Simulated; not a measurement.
**SiGeO4: the band gap up the ladder of functionals**

An exercise on one series of results from a longer session: the logs are not shown, and one member is left open.

Program: an electronic-structure code. PAW datasets, plane waves. No spin polarisation. The prototype was imposed, so other structures may be more stable.

**The cell**

The cell was relaxed beforehand with r2SCAN.

Space group P-4m2 (No. 115), tetragonal; a = 2.912 Å, c = 8.039 Å in the conventional setting, 11.36 Å³ an atom. Si has 4 O at 1.66 Å; Ge has 4 O at 1.75 Å; O has 2 Si at 1.66 Å; O has 2 Ge at 1.75 Å.

Structure file:

```xyz
6
Lattice="2.9122 0.0000 0.0000 0.0000 2.9122 0.0000 0.0000 0.0000 8.0392" Properties=species:S:1:pos:R:3 pbc="T T T"
Si    1.4561    1.4561    4.0196
Ge    0.0000    0.0000    0.0000
O     1.4561    0.0000    4.8082
O     0.0000    1.4561    7.0604
O     0.0000    1.4561    3.2310
O     1.4561    0.0000    0.9789
```

Set-up of the first run:

The input, input.yaml:

```yaml
crystal:
  lattice:
    - [2.9122010777, 0.0, 0.0]
    - [0.0, 2.9122010777, 0.0]
    - [0.0, 0.0, 8.0392284689]
  atoms:
    - { symbol: Si, position: [0.5, 0.5, 0.5] }
    - { symbol: Ge, position: [0.0, 0.0, 0.0] }
    - { symbol: O, position: [0.5, 0.0, 0.5980983543] }
    - { symbol: O, position: [0.0, 0.5, 0.8782405893] }
    - { symbol: O, position: [0.0, 0.5, 0.4019016457] }
    - { symbol: O, position: [0.5, 0.0, 0.1217594107] }
kpoints:
  mp_grid: { grid: [8, 8, 4] }
  band_path:
    path:
      - [[0.0, 0.0, 0.0], [6.737198086108e-50, 0.5, -1.205729942628e-32], [0.5, 0.5, 1.148602631192e-17], [0.0, 0.0, 0.0], [-8.333316241195e-36, 1.011389838591e-49, 0.5], [-1.309418245204e-34, 0.5, 0.5], [0.5, 0.5, 0.5], [-8.333316241195e-36, 1.011389838591e-49, 0.5]]
      - [[6.737198086108e-50, 0.5, -1.205729942628e-32], [-1.309418245204e-34, 0.5, 0.5]]
      - [[0.5, 0.5, 1.148602631192e-17], [0.5, 0.5, 0.5]]
    npoints: 10
hamiltonian:
  xc: pbe
scf:
  occupations: { method: fermi_dirac, width: 0.02 }
  n_extra_bands: 5
output:
  forces: true
  stress: true
  eigenvalues: true
```

Run with:

```sh
dft run input.yaml --threads 4 --pin off --max-ram 6451MiB --backend cpu --events-out ev --progress --plain --runs-dir out
```

Steps of the session up to this table: PBE bands along the symmetry lines; Single point with r2SCAN; HSE06; PBE+SOC at the same geometry; Single point with PBE0.

One table of the session follows, with a row left open; its other results are not shown here.

```
  level  gap (eV)
    PBE      3.18
 r2SCAN         ?
  HSE06      5.01
PBE+SOC      3.16
   PBE0      5.76
```

Estimate the missing values for r2SCAN.

The run gave: gap (eV): 3.77. In the column «gap (eV)» it lies between PBE (3.18) and HSE06 (5.01).

Meshes: PBE 8×8×4, r2SCAN 8×8×4, HSE06 6×6×2, PBE+SOC 8×8×4, PBE0 6×6×2

What this shows: PBE+SOC gives the least gap, 3.16 eV, and PBE0 the largest, 5.76 eV. Against HSE06, PBE is short by 1.83 eV, at 64 % of it, and r2SCAN 75 %. PBE0 lies 0.75 eV above HSE06, which differs from it by screening the long-range exchange.

To keep in mind: Warnings in the runs' records: stress scf threshold loose, stress exchange threshold loose.

Time and hardware: 5 timed runs behind this (inputs of 6 atoms) needed 3.1 to 40 s of wall time each (median 12 s), on 4 threads of AMD EPYC 7R43 (Zen 3). Among them: PBE band structure, 3.1 s; r2SCAN single point, 4.8 s; PBE0 single point, 37 s; HSE06 single point, 40 s. Each time covers all that its run computed. The hosts were shared, and the program was a development build.
